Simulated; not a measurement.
# H on a two-dimensional sheet of HfO₂ of the 1T type: a line through a two-coordinate scan, part 3 of 3

One line of a two-coordinate grid on H on a two-dimensional sheet of HfO₂ of the 1T type (3 atoms of substrate and one adsorbate in a 1 × 1 cell): position of H4 along the long diagonal of the hexagonal surface cell, from above O2 is varied, at height of H4 above the plane of O2 = 1.65 Å.

DFT PBE+D3(BJ), scalar-relativistic, plane waves, PAW. The steps go on from the part before.

### 11 Changed: ecutwfc 58.8 Ry

The input, input.yaml:

```yaml
crystal:
  lattice:
    - [3.2429183338, 0.0, 0.0]
    - [-1.6214591669, 2.8084496594, 0.0]
    - [0.0, 0.0, 18.9470812416]
  atoms:
    - { symbol: Hf, position: [0.0, 0.0, 0.2624964002] }
    - { symbol: O, position: [0.3333333333, 0.6666666667, 0.3138784896] }
    - { symbol: O, position: [0.6666666667, 0.3333333333, 0.2111143109] }
    - { symbol: H, position: [1.1111111111, -0.1111111111, 0.4009631428], spin: 1.0 }
basis:
  ecutwfc: "58.8 Ry"
kpoints:
  mp_grid: { grid: [9, 9, 1] }
hamiltonian:
  xc: pbe
  pseudopotentials: { kind: paw, paw: { folder: soft_1 } }
  dispersion: d3bj
scf:
  occupations: { method: gaussian, width: 0.05 }
output:
  forces: true
  eigenvalues: true
magnetization:
  spin_polarized: true
efield:
  axis: 3
  dipole_correction: true
  ramp_width: 0.04
```

The run is started by

```sh
dft run input.yaml --threads 1 --pin off --max-ram 3072MiB --backend cpu --events-out ev --progress --plain --runs-dir out
```

The log of the run:

```text
Warning: RAYON_NUM_THREADS=1 ignored (pool sized by the plan → 1); use --threads N
Engine: dft, aarch64-unknown-linux-gnu
Pseudopotentials: kind: paw
Pseudopotential: Hf, paw, valence charge 26, recommended cutoff 420 eV (normal), <dir>
Pseudopotential: O, paw, valence charge 6, recommended cutoff 420 eV (normal), <dir>
Pseudopotential: H, paw, valence charge 1, recommended cutoff 420 eV (normal), <dir>
Functional definition: PBE
  parameter kappa = 0.804
  parameter beta = 0.06672455060314922
  exchange = pbe_x(kappa = kappa, mu = beta*pi^2/3)
  correlation = pbe_c(beta = beta)
Crystal: 4 atoms, lattice volume = 172.562 Å³
Basis set: ecut = 800.0147556320471 eV, 8913 PW (Γ), exchange–correlation on 60×60×360 points (8 copies of the dense FFT grid, shifted against one another)
Bands: 24, of which v1, the nominal top of the filled ones, is band 20 counted from 1 (19 counted from 0)
Symmetry: 2 space group operations
k-points: 25 of 81 (time reversal used)
Non-local potential: Hf, projectors of the file, l = 0: 3, l = 1: 2, l = 2: 2, l = 3: 3
Non-local potential: O, projectors of the file, l = 0: 2, l = 1: 2, l = 2: 1
Non-local potential: H, projectors of the file, l = 0: 2, l = 1: 1
PAW form: soft (Blöchl's): semilocal exchange-correlation on the pseudo side does not see the compensation charge
PAW one-centre angular grid: Hf, 590 points (default); XC on 64 Gauss nodes
PAW one-centre angular grid: O, 110 points (default); XC on 64 Gauss nodes
PAW one-centre angular grid: H, 110 points (default); XC on 64 Gauss nodes
Initial density: superposition of atomic densities (neutral atoms: chi_scale 0, normalization atom)
Starting moments: Σ|m| = 1 μB on 1 of 4 sites
Initial wavefunctions: pseudopotential atomic-orbital guess
Functional: x = pbe(κ = 0.804, μ = 0.2195149727645171), c = pbe(β = 0.06672455060314922)
SCF iter   1: F=—  HF=-16879.729519 eV  |F-HF|=—  |Δ(HF+E_count)|=         —  Δρ=4.58e-2 (↑4.58e-2 ↓4.38e-2)  dr2=1.46e1  dr2_m=1.07e-2  M=1.000 μB ∫|m|=1.000 μB  β_m=1.00  ethr=3.10e-3  p=0.000 e·Å  D=6.62e-8 V/Å  ΔV_dip=-0.00 eV  dr2_dipole=1.85e-3  V_vac-E_F(+/−)=6.69/6.69 eV  ⟨swp⟩=6.4  Hψ=5355  notcnv=0
efield: sawtooth ramp at fractional position 0.7860 (placed from the atoms, in the widest stretch of the axis that holds none; the zero of the levels goes with the place), width 0.0400; the density the first Hamiltonian is built on has a dipole p = 0.000 e·Å; the dipole correction subtracts the counter field D = 6.62e-8 V/Å, which shifts the + side's vacuum level by -0.00 eV against the − side's; the planar-averaged density in the ramp window peaks in size at 5.8e-7 e/Å³
preconditioner: auto → none  [insulator: Δε(μ)=2.103 eV  Ē_g=17.604 eV  σ=0.050 eV  W_gap=1.00  n_scr=12 (ndim 8)  ℏωp=17.2 eV  f_vac=0.682  D(μ)=0.00/eV (n_scr^D=0)  ε∞_Penn≈2.0]
SCF iter   2: F=—  HF=-16875.817421 eV  |F-HF|=—  |Δ(HF+E_count)|=    3.91e0  Δρ=1.16e-2 (↑1.15e-2 ↓1.16e-2)  dr2=5.17e-1  dr2_m=3.53e-3  M=1.000 μB ∫|m|=1.004 μB  β_m=1.00  ethr=3.10e-3  p=0.018 e·Å  D=1.87e-2 V/Å  ΔV_dip=-0.35 eV  dr2_dipole=6.78e-4  V_vac-E_F(+/−)=5.73/6.09 eV  ⟨swp⟩=3.6  Hψ=3115  notcnv=0  defer=25  κ⁻¹=1.0e0(r=1)
SCF iter   3: F=—  HF=-16875.746732 eV  |F-HF|=—  |Δ(HF+E_count)|=   7.07e-2  Δρ=7.88e-3 (↑7.88e-3 ↓7.80e-3)  dr2=2.08e-1  dr2_m=1.37e-3  M=1.000 μB ∫|m|=1.007 μB  β_m=1.00  ethr=1.33e-3  p=0.007 e·Å  D=7.13e-3 V/Å  ΔV_dip=-0.14 eV  dr2_dipole=2.36e-4  V_vac-E_F(+/−)=5.58/5.71 eV  ⟨swp⟩=2.5  Hψ=2040  notcnv=0  defer=25  κ⁻¹=6.3e-3(r=2)
SCF iter   4: F=—  HF=-16875.734784 eV  |F-HF|=—  |Δ(HF+E_count)|=   1.19e-2  Δρ=2.32e-3 (↑2.32e-3 ↓2.28e-3)  dr2=1.86e-2  dr2_m=1.77e-4  M=1.000 μB ∫|m|=1.009 μB  β_m=1.00  ethr=5.33e-4  p=-0.008 e·Å  D=-8.43e-3 V/Å  ΔV_dip=0.16 eV  dr2_dipole=2.98e-4  V_vac-E_F(+/−)=5.42/5.26 eV  ⟨swp⟩=2.6  Hψ=2323  notcnv=0  defer=25  κ⁻¹=1.1e-3(r=3)
SCF iter   5: F=—  HF=-16875.737038 eV  |F-HF|=—  |Δ(HF+E_count)|=   2.25e-3  Δρ=9.99e-4 (↑9.72e-4 ↓9.99e-4)  dr2=5.17e-3  dr2_m=2.14e-5  M=1.000 μB ∫|m|=1.009 μB  β_m=1.20  ethr=4.77e-5  p=-0.018 e·Å  D=-1.85e-2 V/Å  ΔV_dip=0.35 eV  dr2_dipole=2.16e-4  V_vac-E_F(+/−)=5.45/5.09 eV  ⟨swp⟩=2.6  Hψ=1997  notcnv=0  defer=25
Mixer restart at iter 5: flushing history
spin-set hold released at iteration 5 (site moments contracting): the magnetisation degrees of freedom join the quasi-Newton model from the next iteration; the mixer history was flushed
SCF iter   6: F=—  HF=-16875.737189 eV  |F-HF|=—  |Δ(HF+E_count)|=   1.51e-4  Δρ=7.09e-4 (↑7.09e-4 ↓6.99e-4)  dr2=2.30e-3  dr2_m=1.63e-6  M=1.000 μB ∫|m|=1.010 μB  β_m=1.20  ethr=1.33e-5  p=-0.012 e·Å  D=-1.21e-2 V/Å  ΔV_dip=0.23 eV  dr2_dipole=8.51e-5  V_vac-E_F(+/−)=5.43/5.20 eV  ⟨swp⟩=2.1  Hψ=1652  notcnv=0  defer=25  κ⁻¹=1.0e0(r=1)
density mixer auto → broyden: gapped, with few screened modes (density of states about μ 0.02 of a free-electron gas's, 12 screened modes)
SCF iter   7: F=—  HF=-16875.737417 eV  |F-HF|=—  |Δ(HF+E_count)|=   2.28e-4  Δρ=4.92e-4 (↑4.82e-4 ↓4.92e-4)  dr2=9.12e-4  dr2_m=5.66e-7  M=1.000 μB ∫|m|=1.010 μB  β_m=1.20  ethr=5.89e-6  p=-0.014 e·Å  D=-1.51e-2 V/Å  ΔV_dip=0.29 eV  dr2_dipole=5.19e-6  V_vac-E_F(+/−)=5.44/5.15 eV  ⟨swp⟩=2.0  Hψ=1420  notcnv=0  defer=25  κ⁻¹=4.8e-2(r=2)
SCF iter   8: F=—  HF=-16875.738103 eV  |F-HF|=—  |Δ(HF+E_count)|=   6.86e-4  Δρ=1.24e-4 (↑1.13e-4 ↓1.24e-4)  dr2=5.55e-5  dr2_m=1.28e-6  M=1.000 μB ∫|m|=1.010 μB  β_m=1.20  ethr=2.34e-6  p=-0.014 e·Å  D=-1.46e-2 V/Å  ΔV_dip=0.28 eV  dr2_dipole=1.82e-6  V_vac-E_F(+/−)=5.45/5.17 eV  ⟨swp⟩=2.0  Hψ=1657  notcnv=0  defer=25  κ⁻¹=5.5e-3(r=3)
SCF iter   9: F=—  HF=-16875.738232 eV  |F-HF|=—  |Δ(HF+E_count)|=   1.29e-4  Δρ=4.17e-5 (↑4.04e-5 ↓4.17e-5)  dr2=7.02e-6  dr2_m=4.37e-8  M=1.000 μB ∫|m|=1.010 μB  β_m=1.20  ethr=1.42e-7  p=-0.015 e·Å  D=-1.54e-2 V/Å  ΔV_dip=0.29 eV  dr2_dipole=1.25e-7  V_vac-E_F(+/−)=5.45/5.16 eV  ⟨swp⟩=2.0  Hψ=1744  notcnv=0  defer=25  κ⁻¹=2.3e-3(r=4)
SCF iter  10: F=—  HF=-16875.738242 eV  |F-HF|=—  |Δ(HF+E_count)|=   1.02e-5  Δρ=1.86e-5 (↑1.86e-5 ↓1.83e-5)  dr2=1.17e-6  dr2_m=9.94e-9  M=1.000 μB ∫|m|=1.010 μB  β_m=1.20  ethr=1.80e-8  p=-0.015 e·Å  D=-1.56e-2 V/Å  ΔV_dip=0.30 eV  dr2_dipole=1.78e-10  V_vac-E_F(+/−)=5.45/5.16 eV  ⟨swp⟩=2.0  Hψ=1943  notcnv=0  defer=25  κ⁻¹=2.0e-4(r=5)
SCF iter  11: F=—  HF=-16875.738245 eV  |F-HF|=—  |Δ(HF+E_count)|=   2.43e-6  Δρ=7.43e-6 (↑7.16e-6 ↓7.43e-6)  dr2=1.44e-7  dr2_m=2.72e-9  M=1.000 μB ∫|m|=1.010 μB  β_m=1.20  ethr=3.00e-9  p=-0.015 e·Å  D=-1.57e-2 V/Å  ΔV_dip=0.30 eV  dr2_dipole=1.06e-11  V_vac-E_F(+/−)=5.46/5.16 eV  ⟨swp⟩=2.0  Hψ=2067  notcnv=0  defer=25  κ⁻¹=3.1e-5(r=6)
SCF iter  12: F=-16875.738246 eV  HF=-16875.738245 eV  |F-HF|=2.23e-7  |Δ(HF+E_count)|=   5.98e-7  Δρ=3.75e-6 (↑3.65e-6 ↓3.75e-6)  dr2=3.46e-8  dr2_m=7.45e-10  M=1.000 μB ∫|m|=1.010 μB  ethr=2.56e-10  p=-0.015 e·Å  D=-1.57e-2 V/Å  ΔV_dip=0.30 eV  dr2_dipole=3.24e-11  V_vac-E_F(+/−)=5.46/5.16 eV  ⟨swp⟩=9.8  Hψ=6127  notcnv=0
SCF 1 converged in 12 iterations: F = -16875.738246 eV  dr2 = 3.46e-8
this state was not tested for a lower state beside it, because the mixer in use, unlike msr1, does not test its closes by its own steps (another_mixer; see scf.mixing.algorithm and scf.lower_state_search)
SCF converged after 12 iterations
Magnetization: 1.0000 μB (20.0000 up, 19.0000 down)
Absolute magnetization: 1.0102 μB (∫|ρ↑−ρ↓|, with the PAW one-centre terms)
Spin contamination: 0.0018 ħ² per cell (⟨S²⟩ above its minimum at these occupations)
Per-site moments (μB) at R_I (Å): [(0.007748842646160953, 0.8704910962067782), (0.08479710768510171, 0.8534367665900963), (0.009128701493513025, 0.8704910962067782), (0.6352209731885807, 0.8534367665900963)]
Free energy (F): -16875.738246 eV
Harris-Foulkes:  -16875.738245 eV  (|F-HF|=2.23e-7)
Internal energy: -16875.738246 eV  (E = F + TS)
E sigma→0 (E₀):  -16875.738246 eV
Fermi energy:    -1.038918 eV
Dipole field:    D = -0.015658 V/Å  (p = -0.014932 e·Å, saw-weighted, corrected)
Work function:   Φ+ = 5.4554 eV   Φ− = 5.1588 eV
Levels:          The Fermi level and band energies are counted from a zero that moves with the ramp; work functions are not
--- Per-component energies (eV) ---
  E_band       = -664.716246
  E_kinetic    = 753.355035
  E_local      = -41957.398027  (includes V_loc(G=0)·N_el)
  E_nonlocal   = 169.985240
  E_hartree    = 20484.412521
  E_xc         = -417.179543
  E_vxc        = -447.070103  (∫ρ·V_xc dr)
  E_paw        = -8026.434825  (= ΣΔE_a)
  E_vpaw       = -151.960973  (= ΣTr[D̂ρ^β])
  E_aug_tail   = 0.000146  (compensation charges beyond the density's cutoff)
  E_efield     = 0.000117  (sawtooth field / dipole correction)
  E_vefield    = -0.462487  (∫n·V_field dr)
  E_ewald      = 12117.932420
  E_disp       = -0.411329  (pairwise vdW)
  E_smearing   = -0.000000  (= −TS)
  E_closure    = -0.000000  (closes the sum)
  Σ components = -16875.738246   (vs F -16875.738246, Δ=0.00e0)
--- Forces (eV/Å), atoms counted from 1 ---
  atom   1  Hf    -0.01628904     0.00940448     0.17720467
  atom   2  O      0.18041306    -0.10416153    -0.36639904
  atom   3  O      0.00956907    -0.00552471     0.00759915
  atom   4  H     -0.17365833     0.10026168     0.18148631
  max |Σ_I F_I| component: 1.09e-4 eV/Å
--- Band table (eV; the first three rows and the last of 50) ---
  k-point 0 ↑: bands = ["-63.8435", "-32.7110", "-32.2568", "-32.2562", "-20.8962", "-19.1847", "-13.6875", "-13.6870", "-13.6857", "-13.6480", "-13.6465", "-13.5671", "-13.5232", "-7.4773", "-7.3424", "-7.2965", "-5.1241", "-4.0276", "-4.0028", "-2.7827", "1.4017", "1.4066", "2.0639", "3.5638"]
  k-point 1 ↑: bands = ["-63.8393", "-32.6909", "-32.3583", "-32.2745", "-20.7093", "-19.2850", "-13.6835", "-13.6817", "-13.6808", "-13.6523", "-13.6483", "-13.5760", "-13.5381", "-7.4418", "-7.2235", "-7.1126", "-4.9748", "-4.4719", "-4.1826", "-2.6793", "1.3974", "1.6853", "2.3183", "3.6700"]
  k-point 2 ↑: bands = ["-63.8285", "-32.6498", "-32.5946", "-32.3193", "-20.2774", "-19.4939", "-13.6777", "-13.6682", "-13.6672", "-13.6581", "-13.6509", "-13.5960", "-13.5690", "-7.3227", "-6.8805", "-6.7430", "-5.5918", "-4.5707", "-4.2384", "-2.5601", "1.3215", "2.3305", "2.6200", "4.0360"]
  k-point 24 ↓: bands = ["-63.8013", "-33.0281", "-32.5265", "-32.3874", "-20.1152", "-19.0673", "-13.6865", "-13.6733", "-13.6581", "-13.6429", "-13.6160", "-13.6160", "-13.5668", "-8.0096", "-6.2923", "-5.7378", "-5.0317", "-4.7035", "-4.2105", "0.6625", "1.9939", "3.1113", "3.3748", "5.8482"]
```

Wall time 71 s (1 thread of Arm Neoverse V2, shared host); peak memory 0.78 GiB.

```csv
run,ending,energy change,gap (eV),abs. moment (μB),force (eV/Å),cycles,time
step 10,converged,0,2.40,1.01,0.42,12,24 s
variant,converged,-3.4 meV/atom,2.40,1.01,0.42,12,71 s
```

Changing the cutoff moves the energy by -3.4 meV/atom. More plane waves (800.015 against 420 eV) lower the energy, so the reference carries at least that much basis error. Cost: 71 s against 24 s.

### 12 The run at (4.99 Å, 1.65 Å)

The input, input.yaml:

```yaml
crystal:
  lattice:
    - [3.2429183338, 0.0, 0.0]
    - [-1.6214591669, 2.8084496594, 0.0]
    - [0.0, 0.0, 18.9470812416]
  atoms:
    - { symbol: Hf, position: [0.0, 0.0, 0.2624964002] }
    - { symbol: O, position: [0.3333333333, 0.6666666667, 0.3138784896] }
    - { symbol: O, position: [0.6666666667, 0.3333333333, 0.2111143109] }
    - { symbol: H, position: [1.2222222222, -0.2222222222, 0.4009631428], spin: 1.0 }
basis:
  ecutwfc: 420
kpoints:
  mp_grid: { grid: [9, 9, 1] }
hamiltonian:
  xc: pbe
  pseudopotentials: { kind: paw, paw: { folder: soft_1 } }
  dispersion: d3bj
scf:
  occupations: { method: gaussian, width: 0.05 }
output:
  forces: true
  eigenvalues: true
  populations: true
magnetization:
  spin_polarized: true
efield:
  axis: 3
  dipole_correction: true
  ramp_width: 0.04
```

The run is started by

```sh
dft run input.yaml --threads 1 --pin off --max-ram 3072MiB --backend cpu --events-out ev --progress --plain --runs-dir out
```

The log of the run (excerpt; [...] marks lines left out):

```text
[...]
this state was not tested for a lower state beside it, because the mixer in use, unlike msr1, does not test its closes by its own steps (another_mixer; see scf.mixing.algorithm and scf.lower_state_search)
SCF converged after 12 iterations
Magnetization: 1.0000 μB (20.0000 up, 19.0000 down)
Absolute magnetization: 1.0130 μB (∫|ρ↑−ρ↓|, with the PAW one-centre terms)
[...]
  atom   3  O      0.05093638    -0.02940813     0.02586940
  atom   4  H     -0.25589632     0.14774181     0.62423675
[...]
--- Band table (eV; the first three rows and the last of 50) ---
[... band rows left out ...]
[...]
--- Löwdin populations: 4 sites ---
  site symbol       q [e]    m [muB]
     0     Hf     24.5652     0.0558
     1      O      6.6354     0.0617
     2      O      6.6567     0.0135
     3      H      1.0223     0.8610
  spilling = 0.003086 (of n_electrons = 39.000000)
```

Wall time 25 s (1 thread of Arm Neoverse V2, shared host); peak memory 0.46 GiB.

From the log: gap on the mesh 1.54 eV; ionisation potential 6.13 eV (top face), 4.83 eV (bottom face); electron affinity 4.59 eV (top face), 3.29 eV (bottom face); dipole along +c -0.065 e·Å per cell.

### 13 The line in numbers

This closing draws on all 3 parts.

```
position of H4 along the long diagonal of the hexagonal surface cell, from above O2 (Å)  step  energy (eV)  slope (eV per Å)  band gap on the k-mesh (eV)  dipole moment (e·Å)
                                                                                   0.00     3         0.33              0.00                         1.13               −0.072
                                                                                   0.62     4         0.26             −0.22                         1.55               −0.071
                                                                                   1.25     5         0.11             −0.18                         2.40               −0.037
                                                                                   1.87     6         0.06              0.00                         2.83               −0.021
                                                                                   2.50     7         0.07              0.00                         2.57               −0.022
                                                                                   3.12     8        0.039             −0.10                         2.56               −0.006
                                                                                   3.74     9         0.00              0.00                         2.80                0.009
                                                                                   4.37    10         0.06              0.20                         2.40               −0.015
                                                                                   4.99    12         0.24              0.30                         1.54               −0.065
```

Energies count from the lowest point of the line. Slopes come from the forces (and the stress, where the cell changes), not from differences of energies.

```csv
run,outcome
"step 11, run with ecutwfc 58.8 Ry (against step 10)",-3.4 meV/atom
```

In words: The lowest point computed on the line is at 3.74 Å. The line crosses 2 dips; the next, at 1.87 Å, lies 0.06 eV higher. The highest point computed, at 0.00 Å, lies 0.33 eV above the lowest. This is one cut through a surface in two coordinates; the map's lowest point lies off it. Between some neighbouring points the energy changes steeply, from close contacts of the rigid frames or a change of state; the map doesn't tell which. The host is rigid and the atom is kept to this plane, so wells and barriers of the map are not those of diffusion. The gap on the mesh closes on part of the grid. Spin-orbit coupling is left out, which matters for the bands of Hf.

The gaps are Kohn-Sham values of a semilocal functional, not quasiparticle or optical gaps. Such gaps usually fall short of the measured ones.
